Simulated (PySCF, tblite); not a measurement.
# C₅H₁₃OP: changes of charge, part 3 of 3

tblite 0.8.0 and PySCF 2.14.0. Atoms count from 0. Earlier steps stand in the parts before.

## Step 13: Single point (C₅H₁₃OP+ (doublet), CCC[P+](C)CO): B3LYP-D3(BJ)/ma-def2-SVP in water

Geometry: PBE0-D3(BJ)/def2-SVP.

Job settings and geometry (Å):

```
{"job": {"kind": "sp", "xc": "B3LYP", "basis": "ma-def2-SVP", "d3": "d3bj", "grid": 2, "solvent": "water"}, "charge": 1, "multiplicity": 2}
C     -2.607406    -0.328854     0.311509
C     -1.672037    -0.993162    -0.684486
C     -0.520694    -0.091822    -1.130889
P      0.549298     0.440054     0.234495
C      1.210386    -0.920959     1.199901
C      1.964066     1.512890    -0.329682
O      2.943411     1.562852     0.630562
H     -2.088738    -0.060176     1.250098
H     -3.047815     0.592865    -0.098676
H     -3.433698    -0.999800     0.583868
H     -2.225010    -1.279949    -1.592904
H     -1.268735    -1.934247    -0.275550
H     -0.890693     0.825296    -1.620886
H      0.145630    -0.600808    -1.854213
H      1.959092    -0.514916     1.895542
H      0.410971    -1.432177     1.754873
H      1.701436    -1.640802     0.521338
H      2.342152     0.991982    -1.233380
H      1.562392     2.486701    -0.658612
H      2.941779     2.415703     1.081386
```

Log:

```text
final grid: 149016 points
cycle   1  E = -614.4902062878  dE = -2.038e-03  |g| = 2.863e-02  |ddm| = 4.048e-01
cycle   2  E = -614.4899529776  dE =  2.533e-04  |g| = 3.975e-02  |ddm| = 1.317e-01
cycle   3  E = -614.4906393900  dE = -6.864e-04  |g| = 5.481e-03  |ddm| = 5.137e-02
cycle   4  E = -614.4906521132  dE = -1.272e-05  |g| = 9.551e-04  |ddm| = 9.268e-03
cycle   5  E = -614.4906526456  dE = -5.324e-07  |g| = 2.412e-04  |ddm| = 2.986e-03
cycle   6  E = -614.4906526838  dE = -3.823e-08  |g| = 1.429e-04  |ddm| = 8.940e-04
cycle   7  E = -614.4906526971  dE = -1.321e-08  |g| = 3.210e-05  |ddm| = 2.500e-04
cycle   8  E = -614.4906526985  dE = -1.489e-09  |g| = 1.057e-05  |ddm| = 1.371e-04
converged SCF energy = -614.4906526985
```

Wall time 46 s (1 thread of Intel Xeon at 2.70GHz, shared host); peak memory 0.96 GiB.

## Step 14: Changes of charge: B3LYP-D3(BJ)/ma-def2-SVP

This step combines the energies above: geometries from PBE0-D3(BJ)/def2-SVP, zero-point and thermal terms from GFN2-xTB.

Job settings and geometry (Å):

```
{"job": {"kind": "rx", "dirs": [1], "geom": {"xc": "PBE0", "basis": "def2-SVP", "d3": "d3bj", "grid": 1}, "level": {"xc": "B3LYP", "basis": "ma-def2-SVP", "d3": "d3bj", "solvents": ["water"]}}, "charge": 0, "multiplicity": 1}
C     -2.728751    -0.203146     0.228688
C     -1.658342    -0.880588    -0.614062
C     -0.457503     0.010701    -0.927579
P      0.512499     0.520043     0.575540
C      1.370250    -1.059117     1.001687
C      1.936117     1.373565    -0.280043
O      2.915884     1.772316     0.639784
H     -2.325587     0.133974     1.196427
H     -3.131221     0.685797    -0.283352
H     -3.570551    -0.882710     0.429903
H     -2.099906    -1.220565    -1.566286
H     -1.310386    -1.798522    -0.108505
H     -0.800569     0.939128    -1.417960
H      0.218269    -0.496201    -1.639073
H      2.262969    -0.792695     1.587452
H      0.730581    -1.702218     1.623280
H      1.688643    -1.619460     0.107066
H      2.423191     0.689165    -0.995049
H      1.527306     2.220393    -0.868809
H      2.485114     2.324782     1.302769
```

Output (the driver's rows laid out field by field):

```text
ionisation and electron attachment, B3LYP-D3(BJ)/ma-def2-SVP // PBE0-D3(BJ)/def2-SVP

row 1
  change                  oxidation
  charge                  1
  multiplicity            2
  vertical_ev             8.531
  vertical_s2             0.752
  formula                 C5H13OP
  smiles                  CCC[P+](C)CO
  kept                    yes
  pieces                  1
  point_group             C1
  adiabatic_electronic_ev 7.7493
  adiabatic_ev            7.6852
  free_energy_ev          7.6557
  s2                      0.752
  bonds_moved             3 4 1.847 1.795; 2 3 1.86 1.814; 5 6 1.402 1.372; 5 17 1.103 1.109
  spin_on                 3 P 0.814
  charge_moved            3 P 0.489
  vertical_back_ev        6.8396
  relaxation_parent_ev    0.9097
  relaxation_ion_ev       0.7817
  reorganisation_ev       1.6914
  solution                solvent water, absolute_potential_v 5.4264, solvation_parent_kj -25.74, solvation_ion_kj -240.84
```

Run time: 13 min. Hardware: 1 thread of Intel Xeon at 2.70GHz, shared host; peak memory 0.96 GiB.

Energy taken up on oxidation, or given off on reduction (eV; adiabatic with zero-point energy):

| change | product | vertical | adiabatic | free energy | reorganisation | ⟨S²⟩ |
| --- | --- | --- | --- | --- | --- | --- |
| oxidation (multiplicity 2) | CCC[P+](C)CO | 8.53 | 7.69 | 7.66 | 1.69 | 0.75 |

On oxidation to multiplicity 2 charge changes most on P3 (+0.49 e); the spin sits on P3 (0.81); the bond P3–C4 goes from 1.847 to 1.795 Å; the absolute potential is 5.43 V in water.

## Step 15: Single point (C5H13OP): B3LYP-D3(BJ)/3-21G

Geometry: PBE0-D3(BJ)/def2-SVP.

The job, as its differences from that of step 14:

```diff
@@ -1,2 +1,2 @@
-{"job": {"kind": "rx", "dirs": [1], "geom": {"xc": "PBE0", "basis": "def2-SVP", "d3": "d3bj", "grid": 1}, "level": {"xc": "B3LYP", "basis": "ma-def2-SVP", "d3": "d3bj", "solvents": ["water"]}}, "charge": 0, "multiplicity": 1}
+{"job": {"kind": "sp", "xc": "B3LYP", "basis": "3-21G", "d3": "d3bj", "grid": 2}, "charge": 0, "multiplicity": 1}
 C     -2.728751    -0.203146     0.228688
```

Log:

```text
coarse grid: 16200 points
cycle   1  E = -611.5885507605  dE =  1.495e-01  |g| = 6.866e-01  |ddm| = 4.006e+00
cycle   2  E = -611.5132583207  dE =  7.529e-02  |g| = 9.376e-01  |ddm| = 1.605e+00
cycle   3  E = -611.6842275399  dE = -1.710e-01  |g| = 7.433e-02  |ddm| = 9.883e-01
cycle   4  E = -611.6853172813  dE = -1.090e-03  |g| = 3.101e-02  |ddm| = 1.144e-01
cycle   5  E = -611.6855475060  dE = -2.302e-04  |g| = 5.227e-03  |ddm| = 3.684e-02
cycle   6  E = -611.6855553526  dE = -7.847e-06  |g| = 1.411e-03  |ddm| = 9.068e-03
final grid: 149016 points
cycle   7  E = -611.7298458002  dE = -1.660e-05  |g| = 3.879e-03  |ddm| = 1.732e-02
cycle   8  E = -611.7298446672  dE =  1.133e-06  |g| = 4.405e-03  |ddm| = 1.026e-02
cycle   9  E = -611.7298498269  dE = -5.160e-06  |g| = 4.225e-04  |ddm| = 5.562e-03
cycle  10  E = -611.7298498741  dE = -4.716e-08  |g| = 9.742e-05  |ddm| = 6.934e-04
cycle  11  E = -611.7298498764  dE = -2.290e-09  |g| = 2.728e-05  |ddm| = 1.516e-04
converged SCF energy = -611.7298498764
```

Wall time 9.3 s (1 thread of Intel Xeon at 2.70GHz, shared host); peak memory 0.76 GiB.

Energy -611.729850 Eh. This run belongs to a set with a faulty input, which the set's summary names.

## Step 16: Single point (C₅H₁₃OP+ (doublet)): B3LYP-D3(BJ)/3-21G

Geometry: PBE0-D3(BJ)/def2-SVP, that of another charge or spin state.

The job, as its differences from that of step 15:

```diff
@@ -1,2 +1,2 @@
-{"job": {"kind": "sp", "xc": "B3LYP", "basis": "3-21G", "d3": "d3bj", "grid": 2}, "charge": 0, "multiplicity": 1}
+{"job": {"kind": "sp", "xc": "B3LYP", "basis": "3-21G", "d3": "d3bj", "grid": 2}, "charge": 1, "multiplicity": 2}
 C     -2.728751    -0.203146     0.228688
```

Log:

```text
final grid: 149016 points
cycle   1  E = -611.2852216009  dE =  9.737e-02  |g| = 4.650e-01  |ddm| = 1.102e+00
cycle   2  E = -611.0607273401  dE =  2.245e-01  |g| = 8.709e-01  |ddm| = 1.536e+00
cycle   3  E = -611.4043872125  dE = -3.437e-01  |g| = 1.684e-01  |ddm| = 8.003e-01
cycle   4  E = -611.4228399513  dE = -1.845e-02  |g| = 3.840e-02  |ddm| = 2.555e-01
cycle   5  E = -611.4234266912  dE = -5.867e-04  |g| = 1.113e-02  |ddm| = 5.232e-02
cycle   6  E = -611.4235078207  dE = -8.113e-05  |g| = 6.526e-03  |ddm| = 2.318e-02
cycle   7  E = -611.4235277026  dE = -1.988e-05  |g| = 4.006e-03  |ddm| = 8.739e-03
cycle   8  E = -611.4235365208  dE = -8.818e-06  |g| = 1.016e-03  |ddm| = 6.504e-03
cycle   9  E = -611.4235372436  dE = -7.228e-07  |g| = 4.406e-04  |ddm| = 2.370e-03
cycle  10  E = -611.4235373764  dE = -1.328e-07  |g| = 1.765e-04  |ddm| = 1.128e-03
cycle  11  E = -611.4235374017  dE = -2.533e-08  |g| = 8.575e-05  |ddm| = 4.911e-04
cycle  12  E = -611.4235374070  dE = -5.327e-09  |g| = 1.674e-05  |ddm| = 2.700e-04
converged SCF energy = -611.4235374070
```

Run time: 25 s. Hardware: 1 thread of Intel Xeon at 2.70GHz, shared host; peak memory 0.58 GiB.

Energy -611.423537 Eh. This run belongs to a set with a faulty input, which the set's summary names.

## Step 17: Single point (C5H13OP): B3LYP-D3(BJ)/3-21G

Geometry: PBE0-D3(BJ)/def2-SVP, that of another charge or spin state.

Job settings and geometry (Å):

```
{"job": {"kind": "sp", "xc": "B3LYP", "basis": "3-21G", "d3": "d3bj", "grid": 2}, "charge": 0, "multiplicity": 1}
C     -2.607406    -0.328854     0.311509
C     -1.672037    -0.993162    -0.684486
C     -0.520694    -0.091822    -1.130889
P      0.549298     0.440054     0.234495
C      1.210386    -0.920959     1.199901
C      1.964066     1.512890    -0.329682
O      2.943411     1.562852     0.630562
H     -2.088738    -0.060176     1.250098
H     -3.047815     0.592865    -0.098676
H     -3.433698    -0.999800     0.583868
H     -2.225010    -1.279949    -1.592904
H     -1.268735    -1.934247    -0.275550
H     -0.890693     0.825296    -1.620886
H      0.145630    -0.600808    -1.854213
H      1.959092    -0.514916     1.895542
H      0.410971    -1.432177     1.754873
H      1.701436    -1.640802     0.521338
H      2.342152     0.991982    -1.233380
H      1.562392     2.486701    -0.658612
H      2.941779     2.415703     1.081386
```

Log:

```text
coarse grid: 16200 points
cycle   1  E = -611.5532237903  dE =  2.906e-01  |g| = 6.693e-01  |ddm| = 4.090e+00
cycle   2  E = -611.4936152602  dE =  5.961e-02  |g| = 8.872e-01  |ddm| = 1.642e+00
cycle   3  E = -611.6467201728  dE = -1.531e-01  |g| = 6.807e-02  |ddm| = 9.281e-01
cycle   4  E = -611.6476235900  dE = -9.034e-04  |g| = 2.915e-02  |ddm| = 1.123e-01
cycle   5  E = -611.6478282724  dE = -2.047e-04  |g| = 4.714e-03  |ddm| = 3.521e-02
cycle   6  E = -611.6478342390  dE = -5.967e-06  |g| = 1.507e-03  |ddm| = 9.033e-03
final grid: 149016 points
cycle   7  E = -611.6911767725  dE = -1.608e-05  |g| = 3.828e-03  |ddm| = 1.706e-02
cycle   8  E = -611.6911754530  dE =  1.319e-06  |g| = 4.440e-03  |ddm| = 1.017e-02
cycle   9  E = -611.6911806368  dE = -5.184e-06  |g| = 3.802e-04  |ddm| = 5.676e-03
cycle  10  E = -611.6911806767  dE = -3.985e-08  |g| = 9.590e-05  |ddm| = 7.244e-04
cycle  11  E = -611.6911806790  dE = -2.316e-09  |g| = 2.499e-05  |ddm| = 1.433e-04
converged SCF energy = -611.6911806790
```

Run time: 8.7 s. Hardware: 1 thread of Intel Xeon at 2.70GHz, shared host; peak memory 0.56 GiB.

Energy -611.691181 Eh. This run belongs to a set with a faulty input, which the set's summary names.

## Step 18: Single point (C₅H₁₃OP+ (doublet), CCC[P+](C)CO): B3LYP-D3(BJ)/3-21G

Geometry: PBE0-D3(BJ)/def2-SVP.

The job, as its differences from that of step 17:

```diff
@@ -1,2 +1,2 @@
-{"job": {"kind": "sp", "xc": "B3LYP", "basis": "3-21G", "d3": "d3bj", "grid": 2}, "charge": 0, "multiplicity": 1}
+{"job": {"kind": "sp", "xc": "B3LYP", "basis": "3-21G", "d3": "d3bj", "grid": 2}, "charge": 1, "multiplicity": 2}
 C     -2.607406    -0.328854     0.311509
```

Log:

```text
final grid: 149016 points
cycle   1  E = -611.3940629605  dE =  8.822e-03  |g| = 2.736e-01  |ddm| = 8.946e-01
cycle   2  E = -611.3771231317  dE =  1.694e-02  |g| = 3.461e-01  |ddm| = 8.899e-01
cycle   3  E = -611.4444352326  dE = -6.731e-02  |g| = 5.373e-02  |ddm| = 4.611e-01
cycle   4  E = -611.4456458476  dE = -1.211e-03  |g| = 1.584e-02  |ddm| = 6.876e-02
cycle   5  E = -611.4457537642  dE = -1.079e-04  |g| = 3.061e-03  |ddm| = 2.229e-02
cycle   6  E = -611.4457605572  dE = -6.793e-06  |g| = 1.164e-03  |ddm| = 5.792e-03
cycle   7  E = -611.4457620961  dE = -1.539e-06  |g| = 4.752e-04  |ddm| = 3.390e-03
cycle   8  E = -611.4457623180  dE = -2.219e-07  |g| = 1.873e-04  |ddm| = 1.449e-03
cycle   9  E = -611.4457623477  dE = -2.966e-08  |g| = 4.712e-05  |ddm| = 5.081e-04
cycle  10  E = -611.4457623500  dE = -2.326e-09  |g| = 1.320e-05  |ddm| = 1.478e-04
converged SCF energy = -611.4457623500
```

It took 18 s on 1 thread of Intel Xeon at 2.70GHz, shared host; peak memory 0.58 GiB.

Energy -611.445762 Eh. This run belongs to a set with a faulty input, which the set's summary names.

## Step 19: Changes of charge: B3LYP-D3(BJ)/3-21G

This step combines the energies above: geometries from PBE0-D3(BJ)/def2-SVP, zero-point and thermal terms from GFN2-xTB.

Job settings and geometry (Å):

```
{"job": {"kind": "rx", "dirs": [1], "geom": {"xc": "PBE0", "basis": "def2-SVP", "d3": "d3bj", "grid": 1}, "level": {"xc": "B3LYP", "basis": "3-21G", "d3": "d3bj"}}, "charge": 0, "multiplicity": 1}
C     -2.728751    -0.203146     0.228688
C     -1.658342    -0.880588    -0.614062
C     -0.457503     0.010701    -0.927579
P      0.512499     0.520043     0.575540
C      1.370250    -1.059117     1.001687
C      1.936117     1.373565    -0.280043
O      2.915884     1.772316     0.639784
H     -2.325587     0.133974     1.196427
H     -3.131221     0.685797    -0.283352
H     -3.570551    -0.882710     0.429903
H     -2.099906    -1.220565    -1.566286
H     -1.310386    -1.798522    -0.108505
H     -0.800569     0.939128    -1.417960
H      0.218269    -0.496201    -1.639073
H      2.262969    -0.792695     1.587452
H      0.730581    -1.702218     1.623280
H      1.688643    -1.619460     0.107066
H      2.423191     0.689165    -0.995049
H      1.527306     2.220393    -0.868809
H      2.485114     2.324782     1.302769
```

Output (the driver's rows laid out field by field):

```text
ionisation and electron attachment, B3LYP-D3(BJ)/3-21G // PBE0-D3(BJ)/def2-SVP

row 1
  change                  oxidation
  charge                  1
  multiplicity            2
  vertical_ev             8.3352
  vertical_s2             0.752
  formula                 C5H13OP
  smiles                  CCC[P+](C)CO
  kept                    yes
  pieces                  1
  point_group             C1
  adiabatic_electronic_ev 7.7304
  adiabatic_ev            7.6663
  free_energy_ev          7.6368
  s2                      0.751
  bonds_moved             3 4 1.847 1.795; 2 3 1.86 1.814; 5 6 1.402 1.372; 5 17 1.103 1.109
  spin_on                 3 P 0.807
  charge_moved            3 P 0.452
  vertical_back_ev        6.6782
  relaxation_parent_ev    1.0522
  relaxation_ion_ev       0.6048
  reorganisation_ev       1.657
```

It took 61 s on 1 thread of Intel Xeon at 2.70GHz, shared host; peak memory 0.58 GiB.

**Diagnosis.** The input is at fault (the basis is minimal or nearly so), so its values are no properties of the molecule.

## Step 20: Outcome

What follows sums up all 3 parts.

| quantity | value |
| --- | --- |
| strongest single infrared mode (GFN2-xTB) | 367 cm⁻¹, 139 km/mol |
| zero-point energy (GFN2-xTB) | 107.4 kcal/mol |
| point group | C1 |
| rotational constants (main isotopes) | 4.26, 1.05, 0.98 GHz |
| ionisation energy (B3LYP-D3(BJ)/ma-def2-SVP) | vertical 8.53 eV, adiabatic 7.69 eV |
| runs | 0 failed, 1 ended on unsound input |

All 54 modes are real, so the xTB geometry is a minimum. The strongest single mode, at 367 cm⁻¹, moves mainly H19. GFN2-xTB is a fitted tight-binding method: band positions and strengths are rough. Its intensities can rank the bands wrongly. The optimisation took 3 steps and gained 0.058 eV; among the close pairs (by a distance rule), C0–H8 changed most, from 1.088 to 1.102 Å (PBE0/def2-SVP). At B3LYP-D3(BJ)/ma-def2-SVP, relaxation with the zero-point term after oxidation moves the energy taken up from 8.53 eV (vertical) to 7.69 eV (adiabatic, with zero-point energy).
